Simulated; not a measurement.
**K3TbTe2: one candidate of a structure search**

Aim: relax a trial structure of K3TbTe2 and see where it ends.

Program: an electronic-structure code. Level of theory: DFT PBE, scalar-relativistic, plane waves, PAW; 4f electrons in the core of a trivalent norm-conserving potential. These are calculated values, not measurements.

## 1. Starting point

Symmetry: P6/mmm, No. 191, hexagonal system. Conventional cell: a = 6.441 Å, b = 6.441 Å, c = 6.417 Å, α = 90.00°, β = 90.00°, γ = 120.00°. K (site symmetry mmm) has 4 K at 3.22 Å and 4 Te at 3.44 Å in its first shell of neighbours. Tb (site symmetry 6/mmm) has 2 Te at 2.00 Å in its first shell of neighbours. Te (site symmetry 6mm) has 1 Tb at 2.00 Å in its first shell of neighbours.

As a file:

```xyz
6
Lattice="6.4406 0.0000 0.0000 -3.2203 5.5777 0.0000 0.0000 0.0000 6.4173" Properties=species:S:1:pos:R:3 pbc="T T T"
K     3.2203    0.0000    0.0000
K    -1.6102    2.7889    0.0000
K     1.6102    2.7889    0.0000
Tb    0.0000    0.0000    3.2086
Te    0.0000    0.0000    1.2059
Te    0.0000    0.0000    5.2114
```

Recipe of the guess: random cell by space group and Wyckoff sites (P6/mmm, No. 191). Lengths come from tabulated atomic sizes and are only a guess.

## 2. A first look at the guess

File input.yaml:

```yaml
crystal:
  lattice:
    - [6.44061911, 0.0, 0.0]
    - [-3.22030956, 5.57773977, 0.0]
    - [0.0, 0.0, 6.41725224]
  atoms:
    - { symbol: K, position: [0.5, 0.0, 0.0] }
    - { symbol: K, position: [0.0, 0.5, 0.0] }
    - { symbol: K, position: [0.5, 0.5, 0.0] }
    - { symbol: Tb, position: [0.0, 0.0, 0.5] }
    - { symbol: Te, position: [0.0, 0.0, 0.18790778] }
    - { symbol: Te, position: [0.0, 0.0, 0.81209222] }
basis:
  ecutwfc: 690
kpoints:
  mp_grid: { grid: [3, 3, 4] }
hamiltonian:
  xc: pbe
  pseudopotentials:
    kind: paw
    paw: { Tb: "pseudopotentials/pbe/nc/lanthanide_3plus/Tb.nc.paw" }
scf:
  occupations: { method: gaussian, width: 0.1 }
  lower_state_search: "off"
output:
  forces: true
  stress: true
  eigenvalues: true
```

Run with:

```console
dft run input.yaml --threads 1 --pin off --max-ram 2560MiB --backend cpu --events-out ev --progress --plain --runs-dir out
```

Output, shortened:

```text
[...]
SCF converged after 12 iterations
Free energy (F): -19716.245584 eV
[...]
E sigma→0 (E₀):  -19716.223469 eV
Entropy (-TS):   -0.044230 eV (-7.372 meV/atom)
Fermi energy:    7.038110 eV
[...]
--- Forces (eV/Å), atoms counted from 1 ---
  atom   1  K      0.00000000    -0.00000000     0.00000000
  atom   2  K      0.00000000    -0.00000000     0.00000000
  atom   3  K      0.00000000    -0.00000000     0.00000000
  atom   4  Tb    -0.00000000     0.00000000     0.00000000
  atom   5  Te     0.00000000     0.00000000   -19.28694759
  atom   6  Te     0.00000000     0.00000000    19.28694759
[...]
--- Stress (GPa, compression-positive) ---
        5.737568      -0.000000       0.000000
       -0.000000       5.737568       0.000000
        0.000000       0.000000      86.127488
  P = ⅓ Tr σ = 32.5342 GPa (325.342 kbar)
--- Band table (eV; the first three rows and the last of 9) ---
[...]
```

Run time: 34 s. Hardware: 1 thread of Intel Xeon at 2.50GHz (Skylake/Cascade Lake), shared host; peak memory 0.65 GiB.

From the probe: pressure 32.5 GPa, largest force 19.29 eV/Å, gap on this mesh none (metal). A guess like this is first relaxed loosely on the coarse mesh.

(Continued in part 2 of 3.)
